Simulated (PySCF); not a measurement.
# One shape, several levels: C2H5AlBN (SMILES B[C]1=C[NH][AlH]1)

Aim: a comparison of 6 runs (HF/STO-3G, HF/3-21G, B3LYP/6-31G*, SVWN5/6-31+G*, PBE/def2-SVPD, TPSS/def2-TZVP) of C2H5AlBN. Input form: a Python script.

Program for the calculation: PySCF 2.14.0.

### Step 1. The system as given

C2H5AlBN: 10 atoms, total charge 0, spin state singlet. SMILES: `B[C]1=C[NH][AlH]1`. The coordinates come from a PBE0-D4/def2-TZVP relaxation.

Bond lengths: B1–C2 1.492 Å, C2–C3 1.391 Å, C3–N4 1.360 Å, C2–Al5 1.916 Å, N4–Al5 1.853 Å, B1–H6 1.207 Å, B1–H7 1.201 Å, C3–H8 1.094 Å, N4–H9 1.004 Å, Al5–H10 1.581 Å. Some angles: B1–C2–C3 124.0°, B1–C2–Al5 153.2°, C3–C2–Al5 82.9°, C2–C3–N4 115.0°, C3–N4–Al5 86.1°, C2–Al5–N4 76.0°, C2–B1–H6 119.4°, C2–B1–H7 122.5°, C2–C3–H8 124.7°, N4–C3–H8 120.3°.

### Step 2. Energy and gradient at HF/STO-3G (run 1)

Input file job.py:

```python
# B[C]1=C[NH][AlH]1
import pyscf.grad
from pyscf import gto

mol = gto.M(
    atom='''
B     -2.367827     1.089805    -2.680954
C     -0.271743     0.458826    -0.904801
C     -0.595264    -0.890628     1.327155
N      1.551276    -1.272731     2.688702
Al     3.190803     0.500588     0.152123
H     -4.489422     0.410071    -2.195295
H     -2.033723     2.258979    -4.596948
H     -2.405621    -1.623653     2.006322
H      1.496663    -2.228743     4.326906
H      6.081895     1.200921    -0.117541
''',
    unit='bohr',
    verbose=3,
    max_memory=1860,
    basis='sto-3g',
)

mf = mol.RHF()
mf.conv_tol = 1e-10
mf.kernel()
if not mf.converged:
    mf = mf.newton().run(mf.mo_coeff, mf.mo_occ)

e_tot = mf.e_tot
print('E = %.10f Eh' % e_tot)
grad = mf.Gradients().kernel()
mf.analyze()
```

Run with:

```
$ OMP_NUM_THREADS=1 python job.py
```

Output:

```text
converged SCF energy = -394.799418401459
[... 13 lines left out ...]
MO #4   energy= -10.8451457478414  occ= 2
[... 5 lines left out ...]
MO #10  energy= -1.1275057448102   occ= 2
[... 5 lines left out ...]
MO #16  energy= -0.430858145284578 occ= 2
[... 5 lines left out ...]
MO #22  energy= 0.254453780345711  occ= 0
[... 5 lines left out ...]
MO #28  energy= 0.713408962414073  occ= 0
[... 5 lines left out ...]
MO #34  energy= 1.11813001199071   occ= 0
[... 11 lines left out ...]
Dipole moment(X, Y, Z, Debye):  3.18619, -0.71595,  2.27915
```

Run time: 5.1 s. Hardware: 1 thread of Intel Xeon at 2.50GHz (Skylake/Cascade Lake), shared host; peak memory 0.12 GiB.

### Step 3. Energy and forces at HF/3-21G (run 2)

Input file run.py:

```python
import pyscf.grad
from pyscf import gto, scf

mol = gto.Mole()
mol.atom = '''
B   -1.253000   0.576700  -1.418700
C   -0.143800   0.242800  -0.478800
C   -0.315000  -0.471300   0.702300
N    0.820900  -0.673500   1.422800
Al   1.688500   0.264900   0.080500
H   -2.375700   0.217000  -1.161700
H   -1.076200   1.195400  -2.432600
H   -1.273000  -0.859200   1.061700
H    0.792000  -1.179400   2.289700
H    3.218400   0.635500  -0.062200
'''
mol.max_memory = 1860
mol.spin = 0
mol.verbose = 4
mol.basis = '3-21g'
mol.build()

hf = scf.RHF(mol)
hf.conv_tol = 1e-10
hf.kernel()
if not hf.converged:
    hf = hf.newton().run(hf.mo_coeff, hf.mo_occ)

etot = hf.e_tot
print('Final energy', etot)
grad = hf.Gradients().kernel()
hf.analyze()
```

Run with:

```
$ OMP_NUM_THREADS=1 python run.py
```

Output:

```text
PySCF version 2.14.0

[... 88 lines left out ...]
Two-electron Coulomb Energy =          367.290088991118637
[... 13 lines left out ...]
MO #11  energy= -0.968974817574496 occ= 2
[... 11 lines left out ...]
MO #23  energy= 0.124132875354006  occ= 0
[... 11 lines left out ...]
MO #35  energy= 0.452939872984704  occ= 0
[... 11 lines left out ...]
MO #47  energy= 1.27279290168523   occ= 0
[... 11 lines left out ...]
MO #59  energy= 2.84695109628382   occ= 0
[... 72 lines left out ...]
Dipole moment(X, Y, Z, Debye):  2.14229, -1.29666,  2.94460
```

It took 5.7 s on 1 thread of Intel Xeon at 2.50GHz (Skylake/Cascade Lake), shared host; peak memory 0.13 GiB.

Runs 3 to 5 aren't shown in full; the table further down has their settings and results.

### Step 4. Energy and forces at TPSS/def2-TZVP (run 6)

Input file calc.py:

```python
import pyscf.grad
from pyscf import gto, dft

mol = gto.Mole()
mol.atom = [
    ('B', (-1.253000, 0.576700, -1.418700)),
    ('C', (-0.143800, 0.242800, -0.478800)),
    ('C', (-0.315000, -0.471300, 0.702300)),
    ('N', (0.820900, -0.673500, 1.422800)),
    ('Al', (1.688500, 0.264900, 0.080500)),
    ('H', (-2.375700, 0.217000, -1.161700)),
    ('H', (-1.076200, 1.195400, -2.432600)),
    ('H', (-1.273000, -0.859200, 1.061700)),
    ('H', (0.792000, -1.179400, 2.289700)),
    ('H', (3.218400, 0.635500, -0.062200)),
]
mol.max_memory = 1860
mol.basis = 'def2-tzvp'
mol.verbose = 3
mol.build()

mf = dft.RKS(mol)
mf.xc = 'tpss'
mf.conv_tol = 1e-10
mf.grids.level = 5
mf.kernel()
if not mf.converged:
    mf = mf.newton().run(mf.mo_coeff, mf.mo_occ)

e_tot = mf.e_tot
print(f'total energy: {e_tot:.8f} hartree')
grad = mf.Gradients().kernel()
dip = mf.dip_moment()
pop, q = mf.mulliken_pop()
```

Run with:

```
$ OMP_NUM_THREADS=1 python calc.py
```

Output:

```text
converged SCF energy = -401.342430947747
total energy: -401.34243095 hartree
[... 8 lines left out ...]
Dipole moment(X, Y, Z, Debye):  2.36561, -1.35266,  3.11412
[... 202 lines left out ...]
charge of    9H =     -0.06500
```

It took 6.4 min on 1 thread of Intel Xeon at 2.50GHz (Skylake/Cascade Lake), shared host; peak memory 2.9 GiB.

### Step 5. The series

```
run                                level  Cartesian functions  integration grid  energy (Eh)  dipole moment (D)  HOMO energy (eV)  LUMO energy (eV)  wall time
  1                            HF/STO-3G                   no                 –  -394.799418               3.98             -5.24              6.92      5.1 s
  2                             HF/3-21G                   no                 –  -397.458822               3.87             -8.22              1.58      5.7 s
  3   B3LYP/6-31G* (Cartesian functions)                  yes                 5  -401.224946               4.01             -5.81             -1.61       65 s
  4  SVWN5/6-31+G* (spherical functions)                   no                 5  -398.682611               4.18             -5.61             -2.75       64 s
  5                        PBE/def2-SVPD                   no                 5  -400.683775               4.12             -5.48             -2.55    2.1 min
  6                       TPSS/def2-TZVP                   no                 5  -401.342431               4.14             -5.38             -2.29    6.4 min
```

### Step 6. What came out

```
                       quantity          value
            run 6: total energy  -401.34243 Eh
           run 6: dipole moment         4.14 D
             run 6: HOMO energy       -5.38 eV
             run 6: LUMO energy       -2.29 eV
           run 6: HOMO–LUMO gap        3.09 eV
run 6: largest force on an atom     0.534 eV/Å
```

In words: The dipole moment (its size) runs from 3.87 D (HF/3-21G) to 4.18 D (SVWN5/6-31+G*). The two ends differ in method and basis. The HOMO–LUMO gap runs from 2.86 eV (SVWN5/6-31+G*) to 12.17 eV (HF/STO-3G). Totals of different functionals can't be ranked against each other. In run 1 the basis is minimal, so the values are rough. All runs together took 11 min, the longest 6.4 min.
